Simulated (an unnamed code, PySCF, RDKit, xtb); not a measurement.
# SiSbNH6: from the formula to a structure, part 2 of 2

Given the formula SiSbNH6 and nothing else, which arrangement of the atoms is the most stable in the gas at 298.15 K, and what are its properties?

xtb, the unnamed code and PySCF; isolated molecules. The steps go on from the part before.

## Step 8: Harmonic analysis of the finalists

The lowest few in one piece go on as finalists. Harmonic vibrations at r2SCAN-D4/def2-SVP test each finalist and give the zero-point energy and the thermal terms. The first, c274a:

input.yaml reads:

```yaml
crystal:
  periodic: [false, false, false]
  atoms:
    - {symbol: "N", position_ang: [-2.875950, -0.111164, -1.343183]}
    - {symbol: Sb, position_ang: [-0.420553, 1.149458, 0.947092]}
    - {symbol: Si, position_ang: [-2.485887, 1.401945, -0.591545]}
    - {symbol: H, position_ang: [-3.754474, -0.204996, -1.846594]}
    - {symbol: H, position_ang: [-2.142117, -0.637144, -1.808359]}
    - {symbol: H, position_ang: [-2.164426, 2.551799, -1.508846]}
    - {symbol: H, position_ang: [-3.672058, 1.821857, 0.215377]}
    - {symbol: H, position_ang: [0.453998, 0.487047, -0.378639]}
    - {symbol: H, position_ang: [-0.949485, -0.417330, 1.409975]}
basis:
  gaussian:
    orbitals: def2-SVP
hamiltonian:
  xc: r2scan
  dispersion: d4
scf:
  lower_state_search: off
phonons: {}
```

The run is started by

```bash
$ dft run input.yaml --threads 2 --pin off --max-ram 4350MiB --events-out events.jsonl --progress --plain --runs-dir runs
```

What it wrote, shortened:

```text
Warning: RAYON_NUM_THREADS=2 ignored (pool sized by the plan → 2); use --threads N
Functional definition: r2SCAN
  name "r2SCAN"
[...]
1032 factors; their error is unknown
[...]
mean field -16000.51989531 eV, -588.0082606109 hartree, gradient 4.2e-6 eV, S^2 0.000000; 0 other end points of the search recorded, 0 dependent functions left out
[...]
reference -16000.51990554 eV, -588.0082609868 hartree; 25, 25 occupied and 63, 63 virtual orbitals, 1032 factors
[...]
Atom 7 at     0.453998     0.487047    -0.378639 Å, force    -0.000016     0.000156    -0.000147 eV/Å
Atom 8 at    -0.949485    -0.417330     1.409975 Å, force    -0.000125     0.000139    -0.000173 eV/Å
Dipole moment:    -0.112050    -0.134208    -0.275141 e Å
Vibrations: 112.62 131.08 214.76 296.59 365.73 384.76 506.63 612.62 691.62 790.54 835.65 855.71 900.37 972.27 1539.52 1927.13 1946.06 2139.66 2212.59 3563.26 3666.13 cm⁻¹, zero-point energy 1.529054 eV
Checks for a lower state left out: stability, starts, cluster_reference, orbital_swaps, neighbouring_geometries, increment
```

It took 66 s on 2 threads of Arm Neoverse V2, shared host.

## Step 9: Thermal terms of the finalists

At 298.15 K and 1 atm, ideal gas, rigid rotor and harmonic oscillator:

| label | SMILES | spin | point group | lowest mode (cm⁻¹) | zero-point (kcal/mol) | G − E (kcal/mol) |
| --- | --- | --- | --- | --- | --- | --- |
| c274a | N[SiH2][SbH2] | singlet | C1 | 113 | 35.3 | 15.2 |
| c864a | [SiH3][NH][SbH2] | singlet | C1 | 26 | 33.8 | 13.2 |
| c898a | [NH2][SbH][SiH3] | singlet | C1 | 115 | 35.6 | 15.6 |

Chiral structures get −RT ln 2 for their mirror image.

## Step 10: Last filter: a higher level

Single points at CCSD(T)/def2-TZVP on the refined geometries decide the order.

c274a, CCSD(T)/def2-TZVP:

Changes to input.yaml since step 8:

```diff
@@ -13,9 +13,4 @@
 basis:
-  gaussian:
-    orbitals: def2-SVP
-hamiltonian:
-  xc: r2scan
-  dispersion: d4
-scf:
-  lower_state_search: off
-phonons: {}
+  gaussian: {orbitals: def2-TZVP}
+total_charge: 0
+correlation: {method: ccsd_t, frozen_orbitals: {Sb: 4, H: 0, "N": 1, Si: 5}}
```

The run is started by

```bash
$ dft run input.yaml --threads 2 --pin off --max-ram 4350MiB --events-out events.jsonl --progress --plain --runs-dir runs
```

What it wrote, shortened:

```text
Warning: RAYON_NUM_THREADS=2 ignored (pool sized by the plan → 2); use --threads N
Functional definition: HF
  name "HF"
[...]
1179 factors; integrals over basis functions are off by at most 1.3e-3 eV
[...]
mean field -15950.94827374 eV, -586.1865371188 hartree, gradient 9.0e-6 eV, S^2 0.000000; 0 other end points of the search recorded, 0 dependent functions left out
10 core orbitals not correlated: weight in the atoms' cores, before any rotation towards them, 1.000 or more for the frozen orbitals, at most 0.000 for the correlated occupied ones
reference -15950.94827374 eV, -586.1865371188 hartree; 15, 15 occupied and 129, 129 virtual orbitals, 1179 factors
second order -18.54143078 eV of doubles, -0.00000000 eV of singles
cycle   1  -18.77015346 eV  change   -2.3e-1 eV  update   1.0e-1
[...]
cycle   9  -19.36860475 eV  change   -2.5e-5 eV  update   2.1e-5
perturbative correction -0.62666212 eV, -0.0230294082 hartree
Total energy: -15970.94354061 eV, -586.9213496231 hartree
```

It took 29 s on 2 threads of Arm Neoverse V2, shared host; peak memory 1.2 GiB.

## Step 11: c864a at CCSD(T)/def2-TZVP

input.yaml reads:

```yaml
crystal:
  periodic: [false, false, false]
  atoms:
    - symbol: N
      position_ang: [-2.241547, 0.387777, -0.329513]
    - symbol: Sb
      position_ang: [-0.573199, 0.759105, 0.814711]
    - symbol: Si
      position_ang: [-2.696495, 1.229308, -1.774138]
    - symbol: H
      position_ang: [-2.490575, 0.442268, -3.035039]
    - symbol: H
      position_ang: [-4.139516, 1.630647, -1.752949]
    - symbol: H
      position_ang: [-1.844545, 2.454537, -1.846694]
    - symbol: H
      position_ang: [-2.761974, -0.448672, -0.071818]
    - symbol: H
      position_ang: [0.034868, -0.860350, 0.801808]
    - symbol: H
      position_ang: [-1.346065, 0.429105, 2.323402]
basis:
  gaussian: {orbitals: def2-TZVP}
correlation: {method: ccsd_t, frozen_orbitals: {Sb: 4, H: 0, "N": 1, Si: 5}}
```

The run is started by

```bash
$ dft run input.yaml --threads 2 --pin off --max-ram 4350MiB --events-out events.jsonl --progress --plain --runs-dir runs
```

What it wrote, shortened:

```text
Warning: RAYON_NUM_THREADS=2 ignored (pool sized by the plan → 2); use --threads N
Functional definition: HF
  name "HF"
[...]
1176 factors; integrals over basis functions are off by at most 1.2e-3 eV
[...]
mean field -15950.60640064 eV, -586.1739735143 hartree, gradient 7.3e-6 eV, S^2 0.000000; 0 other end points of the search recorded, 0 dependent functions left out
10 core orbitals not correlated: weight in the atoms' cores, before any rotation towards them, 1.000 or more for the frozen orbitals, at most 0.000 for the correlated occupied ones
reference -15950.60640064 eV, -586.1739735143 hartree; 15, 15 occupied and 129, 129 virtual orbitals, 1176 factors
second order -18.46378907 eV of doubles, -0.00000000 eV of singles
cycle   1  -18.65169095 eV  change   -1.9e-1 eV  update   1.1e-1
[...]
cycle   9  -19.30268383 eV  change   -2.7e-5 eV  update   2.8e-5
perturbative correction -0.63075428 eV, -0.0231797921 hartree
Total energy: -15970.53983875 eV, -586.9065138533 hartree
```

Wall time 29 s (2 threads of Arm Neoverse V2, shared host); peak memory 1.2 GiB.

## Step 12: Putting it together

Energies in kcal/mol from c274a; G adds the thermal terms to the CCSD(T)/def2-TZVP energy. The columns left of the relaxed level are at the tight-binding geometries.

| label | SMILES | spin | GFN2-xTB | HF/STO-3G | r2SCAN-D4/def2-SVP | r2SCAN-D4/def2-SVP, relaxed | HF/def2-TZVP | MP2/def2-TZVP | CCSD(T)/def2-TZVP | G | share at equilibrium | T1 |
| --- | --- | --- | --- | --- | --- | --- | --- | --- | --- | --- | --- | --- |
| c274a | N[SiH2][SbH2] | singlet | 0.0 | 0.0 | 0.0 | 0.0 | 0.0 | 0.0 | 0.0 | 0.0 | 100.0 % | 0.013 |
| c864a | [SiH3][NH][SbH2] | singlet | -8.5 | 11.3 | 14.9 | 13.6 | 7.9 | 9.7 | 9.3 | 7.3 | < 0.1 % | 0.013 |
| c898a | [NH2][SbH][SiH3] | singlet | 4.2 | 8.3 | 20.1 | 17.7 | 18.3 | 16.4 | 15.8 | 16.2 | < 0.1 % | 0.014 |

Lowest found: c274a, `N[SiH2][SbH2]`, a singlet of point group C1. Bond lengths: N1–Si3 1.734 Å, Sb2–Si3 2.588 Å, N1–H4 1.017 Å, N1–H5 1.016 Å, Si3–H6 1.506 Å, Si3–H7 1.495 Å, Sb2–H8 1.721 Å, Sb2–H9 1.717 Å. Some angles: N1–Si3–Sb2 110.6°, N1–Si3–H6 116.8°, N1–Si3–H7 107.5°, Sb2–Si3–H6 105.4°, Sb2–Si3–H7 109.9°, Si3–N1–H4 119.3°, Si3–N1–H5 119.2°, Si3–Sb2–H8 89.1°, Si3–Sb2–H9 90.2°, H6–Si3–H7 106.5°.

```xyz
9

N    -2.8760   -0.1112   -1.3432
Sb   -0.4206    1.1495    0.9471
Si   -2.4859    1.4019   -0.5915
H    -3.7545   -0.2050   -1.8466
H    -2.1421   -0.6371   -1.8084
H    -2.1644    2.5518   -1.5088
H    -3.6721    1.8219    0.2154
H     0.4540    0.4870   -0.3786
H    -0.9495   -0.4173    1.4100
```

## Step 13: Density, orbitals and dipole (PBE0/def2-TZVPD)

input.yaml reads:

```yaml
crystal:
  periodic: [false, false, false]
  atoms:
    - {symbol: N, position_ang: [-2.875950, -0.111164, -1.343183]}
    - {symbol: Sb, position_ang: [-0.420553, 1.149458, 0.947092]}
    - {symbol: Si, position_ang: [-2.485887, 1.401945, -0.591545]}
    - {symbol: H, position_ang: [-3.754474, -0.204996, -1.846594]}
    - {symbol: H, position_ang: [-2.142117, -0.637144, -1.808359]}
    - {symbol: H, position_ang: [-2.164426, 2.551799, -1.508846]}
    - {symbol: H, position_ang: [-3.672058, 1.821857, 0.215377]}
    - {symbol: H, position_ang: [0.453998, 0.487047, -0.378639]}
    - {symbol: H, position_ang: [-0.949485, -0.417330, 1.409975]}
basis:
  gaussian: {orbitals: def2-TZVPD}
hamiltonian: {xc: {name: PBE0}}
output: {forces: true, orbitals: {seedname: orbitals}}
```

The run is started by

```bash
$ dft run input.yaml --threads 2 --pin off --max-ram 4350MiB --events-out events.jsonl --progress --plain --runs-dir runs
```

What it wrote, shortened:

```text
Warning: RAYON_NUM_THREADS=2 ignored (pool sized by the plan → 2); use --threads N
Functional definition: PBE0
  name "PBE0"
[...]
1264 factors; their error is unknown
[...]
mean field -15999.57550247 eV, -587.9735548141 hartree, gradient 1.8e-5 eV, S^2 0.000000; 0 other end points of the search recorded, 0 dependent functions left out
[...]
reference -15999.57554089 eV, -587.9735562259 hartree; 25, 25 occupied and 165, 165 virtual orbitals, 1264 factors
[...]
Atom 4 at    -2.142117    -0.637144    -1.808359 Å, force    -0.236546     0.182138     0.168646 eV/Å
Atom 5 at    -2.164426     2.551799    -1.508846 Å, force    -0.054596    -0.158667     0.051834 eV/Å
Atom 6 at    -3.672058     1.821857     0.215377 Å, force     0.091609    -0.059982    -0.084054 eV/Å
Atom 7 at     0.453998     0.487047    -0.378639 Å, force    -0.038159     0.061607     0.099229 eV/Å
Atom 8 at    -0.949485    -0.417330     1.409975 Å, force     0.056200     0.117595     0.005982 eV/Å
Dipole moment:    -0.089491    -0.076151    -0.228696 e Å
```

It took 4.5 s on 2 threads of Arm Neoverse V2, shared host.

## Step 14: Frequencies after a tight-binding relaxation (GFN2-xTB)

start.xyz reads:

```xyz
9
c274a
N     -2.875950    -0.111164    -1.343183
Sb    -0.420553     1.149458     0.947092
Si    -2.485887     1.401945    -0.591545
H     -3.754474    -0.204996    -1.846594
H     -2.142117    -0.637144    -1.808359
H     -2.164426     2.551799    -1.508846
H     -3.672058     1.821857     0.215377
H      0.453998     0.487047    -0.378639
H     -0.949485    -0.417330     1.409975
```

The run is started by

```bash
$ xtb start.xyz --gfn 2 --ohess tight
```

What it wrote, shortened:

```text
[...]
         ::                     SUMMARY                     ::
         :::::::::::::::::::::::::::::::::::::::::::::::::::::
         :: total energy              -9.913925831314 Eh    ::
         :: gradient norm              0.000396790647 Eh/a0 ::
         :: HOMO-LUMO gap              3.854352591546 eV    ::
         ::.................................................::
         :: SCC energy                -9.996510587947 Eh    ::
         :: -> isotropic ES            0.024857639386 Eh    ::
         :: -> anisotropic ES          0.003838531924 Eh    ::
         :: -> anisotropic XC          0.002675017056 Eh    ::
         :: -> dispersion             -0.006063856951 Eh    ::
         :: repulsion energy           0.082584756633 Eh    ::
         :: add. restraining           0.000000000000 Eh    ::
         :: total charge              -0.000000000000 e     ::
         :::::::::::::::::::::::::::::::::::::::::::::::::::::
[...]
          | TOTAL ENERGY               -9.913925831317 Eh   |
          | TOTAL ENTHALPY             -9.853377135900 Eh   |
          | TOTAL FREE ENERGY          -9.893316308434 Eh   |
          | GRADIENT NORM               0.000396797334 Eh/α |
[...]
```

## Step 15: Electronic excitations (TD-B3LYP/def2-SVPD)

An in-house driver calls PySCF's response routines at TD-B3LYP/def2-SVPD; it has no typed input.

What it wrote:

```text
coarse grid: 34392 points
cycle   1  E = -584.5595351550  dE = -2.218e+01  |g| = 3.050e+00  |ddm| = 1.471e+01
cycle   2  E = -493.6117016623  dE =  9.095e+01  |g| = 9.906e+00  |ddm| = 8.796e+01
cycle   3  E = -587.9487726017  dE = -9.434e+01  |g| = 7.526e-01  |ddm| = 8.741e+01
cycle   4  E = -587.8008215630  dE =  1.480e-01  |g| = 1.059e+00  |ddm| = 2.156e+00
cycle   5  E = -588.0871305081  dE = -2.863e-01  |g| = 1.108e-01  |ddm| = 9.877e-01
cycle   6  E = -588.0923339294  dE = -5.203e-03  |g| = 4.884e-02  |ddm| = 2.920e-01
cycle   7  E = -588.0930058096  dE = -6.719e-04  |g| = 1.234e-02  |ddm| = 8.998e-02
cycle   8  E = -588.0930645087  dE = -5.870e-05  |g| = 1.594e-03  |ddm| = 2.203e-02
cycle   9  E = -588.0930655594  dE = -1.051e-06  |g| = 6.525e-04  |ddm| = 4.373e-03
final grid: 69200 points
cycle  10  E = -588.0930653448  dE = -2.875e-08  |g| = 7.363e-04  |ddm| = 5.388e-03
cycle  11  E = -588.0930652728  dE =  7.204e-08  |g| = 8.557e-04  |ddm| = 2.641e-03
cycle  12  E = -588.0930655886  dE = -3.158e-07  |g| = 7.474e-05  |ddm| = 1.389e-03
cycle  13  E = -588.0930655899  dE = -1.336e-09  |g| = 1.080e-05  |ddm| = 9.115e-05
cycle  14  E = -588.0930655899  dE = -2.274e-11  |g| = 3.572e-06  |ddm| = 2.003e-05
converged SCF energy = -588.0930655899

Static polarisability (au): isotropic 85.926, principal 73.590 78.508 105.681

Singlet excitations
state   eV       nm        f      main configurations
  1   5.4093    229.2   0.01169   H->L+1 0.87, H->L 0.10
  2   5.5976    221.5   0.04204   H->L 0.68, H->L+2 0.13, H->L+1 0.08
  3   5.7249    216.6   0.02259   H->L+2 0.72, H->L+3 0.18
  4   5.9607    208.0   0.18352   H->L+3 0.61, H->L+2 0.10, H-1->L 0.09
  5   6.2429    198.6   0.06702   H-1->L 0.83
  6   6.3627    194.9   0.04347   H-1->L+1 0.87
  7   6.4794    191.4   0.00511   H-1->L+2 0.72, H-1->L+3 0.13
  8   6.6351    186.9   0.03225   H-1->L+3 0.77, H-1->L+2 0.18

Triplet excitations (Tamm-Dancoff, eV): 4.6704 4.8468 5.4297
```

The roots found:

| excited state | energy (eV) | strength |
| --- | --- | --- |
| 1 | 5.409 | 0.0117 |
| 2 | 5.598 | 0.0420 |
| 3 | 5.725 | 0.0226 |
| 4 | 5.961 | 0.1835 |
| 5 | 6.243 | 0.0670 |
| 6 | 6.363 | 0.0435 |
| 7 | 6.479 | 0.0051 |
| 8 | 6.635 | 0.0323 |

## Step 16: The cation at the same geometry (PBE0/def2-TZVPD)

Changes to input.yaml since step 13:

```diff
@@ -3,3 +3,3 @@
   atoms:
-    - {symbol: N, position_ang: [-2.875950, -0.111164, -1.343183]}
+    - {symbol: "N", position_ang: [-2.875950, -0.111164, -1.343183]}
     - {symbol: Sb, position_ang: [-0.420553, 1.149458, 0.947092]}
@@ -14,3 +14,4 @@
   gaussian: {orbitals: def2-TZVPD}
-hamiltonian: {xc: {name: PBE0}}
-output: {forces: true, orbitals: {seedname: orbitals}}
+total_charge: 1
+magnetization: {spin_polarized: true, initial_magnetization: 1}
+hamiltonian: {xc: pbe0}
```

The run is started by

```bash
$ dft run input.yaml --threads 2 --pin off --max-ram 4350MiB --events-out events.jsonl --progress --plain --runs-dir runs
```

What it wrote, shortened:

```text
Warning: RAYON_NUM_THREADS=2 ignored (pool sized by the plan → 2); use --threads N
Functional definition: PBE0
  name "PBE0"
[...]
1264 factors; their error is unknown
[...]
mean field -15990.77621460 eV, -587.6501869491 hartree, gradient 6.4e-5 eV, S^2 0.760475; 4 other end points of the search recorded, 0 dependent functions left out
reference -15990.77625293 eV, -587.6501883576 hartree; 25, 24 occupied and 165, 166 virtual orbitals, 1264 factors
Total energy: -15990.77625293 eV, -587.6501883576 hartree
```

It took 9 s on 2 threads of Arm Neoverse V2, shared host; peak memory 0.56 GiB.

Difference from the parent: 8.80 eV.

## Step 17: The anion at the same geometry (PBE0/def2-TZVPD)

Changes to input.yaml since step 16:

```diff
@@ -13,5 +13,11 @@
 basis:
-  gaussian: {orbitals: def2-TZVPD}
-total_charge: 1
-magnetization: {spin_polarized: true, initial_magnetization: 1}
-hamiltonian: {xc: pbe0}
+  gaussian:
+    orbitals: def2-TZVPD
+total_charge: -1
+magnetization:
+  spin_polarized: true
+  initial_magnetization: 1
+hamiltonian:
+  xc: {name: PBE0}
+scf:
+  lower_state_search: "off"
```

The run is started by

```bash
$ dft run input.yaml --threads 2 --pin off --max-ram 4350MiB --events-out events.jsonl --progress --plain --runs-dir runs
```

What it wrote, shortened:

```text
Warning: RAYON_NUM_THREADS=2 ignored (pool sized by the plan → 2); use --threads N
Functional definition: PBE0
  name "PBE0"
[...]
1264 factors; their error is unknown
[...]
mean field -15998.69678147 eV, -587.9412624130 hartree, gradient 2.8e-6 eV, S^2 0.751903; 0 other end points of the search recorded, 0 dependent functions left out
reference -15998.69682290 eV, -587.9412639354 hartree; 26, 25 occupied and 164, 165 virtual orbitals, 1264 factors
Total energy: -15998.69682290 eV, -587.9412639354 hartree
Checks for a lower state left out: stability, starts, cluster_reference, orbital_swaps, neighbouring_geometries, increment
```

It took 7.8 s on 2 threads of Arm Neoverse V2, shared host; peak memory 0.55 GiB.

Parent less the species with the added electron: -0.88 eV. The extra electron isn't bound at this geometry, so the number measures the basis, not the molecule.

## Step 18: The triplet at the same geometry (PBE0/def2-TZVPD)

Changes to input.yaml since step 17:

```diff
@@ -3,3 +3,3 @@
   atoms:
-    - {symbol: "N", position_ang: [-2.875950, -0.111164, -1.343183]}
+    - {symbol: N, position_ang: [-2.875950, -0.111164, -1.343183]}
     - {symbol: Sb, position_ang: [-0.420553, 1.149458, 0.947092]}
@@ -15,9 +15,7 @@
     orbitals: def2-TZVPD
-total_charge: -1
 magnetization:
   spin_polarized: true
-  initial_magnetization: 1
+  initial_magnetization: 2
 hamiltonian:
   xc: {name: PBE0}
-scf:
-  lower_state_search: "off"
+total_charge: 0
```

The run is started by

```bash
$ dft run input.yaml --threads 2 --pin off --max-ram 4350MiB --events-out events.jsonl --progress --plain --runs-dir runs
```

What it wrote, shortened:

```text
Warning: RAYON_NUM_THREADS=2 ignored (pool sized by the plan → 2); use --threads N
Functional definition: PBE0
  name "PBE0"
[...]
1264 factors; their error is unknown
[...]
mean field -15994.98244787 eV, -587.8047631708 hartree, gradient 4.7e-6 eV, S^2 2.005779; 7 other end points of the search recorded, 0 dependent functions left out
reference -15994.98249944 eV, -587.8047650658 hartree; 26, 24 occupied and 164, 166 virtual orbitals, 1264 factors
Total energy: -15994.98249944 eV, -587.8047650658 hartree
```

Wall time 17 s (2 threads of Arm Neoverse V2, shared host); peak memory 0.58 GiB.

It lies 4.59 eV above the singlet.

## Step 19: Stability of the closed-shell solution (PBE0/def2-SVP)

geometry.xyz reads:

```xyz
9
H6NSbSi
N     -2.875950    -0.111164    -1.343183
Sb    -0.420553     1.149458     0.947092
Si    -2.485887     1.401945    -0.591545
H     -3.754474    -0.204996    -1.846594
H     -2.142117    -0.637144    -1.808359
H     -2.164426     2.551799    -1.508846
H     -3.672058     1.821857     0.215377
H      0.453998     0.487047    -0.378639
H     -0.949485    -0.417330     1.409975
```

job.py reads:

```python
# N[SiH2][SbH2]
from pyscf import gto, dft

system = gto.M(
    atom='geometry.xyz',
    charge=0,
    ecp={'Sb': 'def2-svp'},
    max_memory=3100,
    verbose=3,
    basis='def2-svp',
)

mf = dft.RKS(system)
mf.xc = 'pbe0'
mf = mf.density_fit(auxbasis='def2-universal-jkfit')
mf.grids.level = 3
mf.max_cycle = 100
mf.kernel()
if not mf.converged:
    mf = mf.newton().run(mf.mo_coeff, mf.mo_occ)

e_final = mf.e_tot
print('E = %.10f Eh' % e_final)
mo_i, mo_e, stable_i, stable_e = mf.stability(internal=True, external=True, return_status=True)
print('stable: internal', stable_i, 'external', stable_e)
```

The run is started by

```bash
$ OMP_NUM_THREADS=2 python job.py
```

What it wrote:

```text
converged SCF energy = -587.791625775209
E = -587.7916257752 Eh
<class 'pyscf.df.df_jk.DFRKS'> wavefunction is stable in the internal stability analysis
<class 'pyscf.df.df_jk.DFRKS'> wavefunction is stable in the real -> complex stability analysis
<class 'pyscf.df.df_jk.DFRKS'> wavefunction is stable in the RHF/RKS -> UHF/UKS stability analysis
stable: internal True external True
```

## Step 20: Outcome

The summary covers parts 1 to 2.

| quantity | value |
| --- | --- |
| lowest structure found | N[SiH2][SbH2], singlet, C1 |
| next finalist | [SiH3][NH][SbH2], singlet, 7.3 kcal/mol higher in G |
| share at equilibrium, among the finalists | 100.0 % |
| funnel | 21 starts, 21 minima at GFN2-xTB, 10 screening runs, 1 rescued, 3 relaxed, 3 ranked |
| harmonic wavenumbers, lowest and highest (r2SCAN-D4/def2-SVP) | 113 and 3666 cm⁻¹ |
| rotational constants, same geometry | 0.4636, 0.05682, 0.05263 cm⁻¹ |
| dipole moment (PBE0/def2-TZVPD) | 1.23 D |
| HOMO energy (PBE0/def2-TZVPD) | -6.94 eV |
| LUMO energy (PBE0/def2-TZVPD) | -0.35 eV |
| HOMO–LUMO gap (PBE0/def2-TZVPD) | 6.59 eV |
| lowest excitation (TD-B3LYP/def2-SVPD) | 5.41 eV (f = 0.012) |
| strongest of the states computed, same level | 5.96 eV (f = 0.184) |
| lowest triplet excitation, same level, Tamm-Dancoff | 4.67 eV |
| vertical ionisation energy | 8.80 eV |
| vertical electron affinity | -0.88 eV (unbound: the value depends on the basis) |
| vertical triplet less singlet | +4.59 eV |

What this shows: The search ends on `N[SiH2][SbH2]`. Among the finalists first place is clear (7.3 kcal/mol); structures outside the list aren't covered. HF/STO-3G, r2SCAN-D4/def2-SVP, r2SCAN-D4/def2-SVP, relaxed, HF/def2-TZVP and MP2/def2-TZVP already put its bonding pattern lowest among the structures in one piece; GFN2-xTB favours the singlet [SiH3][NH][SbH2]. Spin-orbit coupling, which matters for elements this heavy, is left out. Lowest found is not proven lowest: the search is finite, and each finalist counts with one conformer. Patterns outside the rules of the enumeration were met only by chance. The lowest isomer need not be the one that is made and kept in a bottle, which depends on barriers.
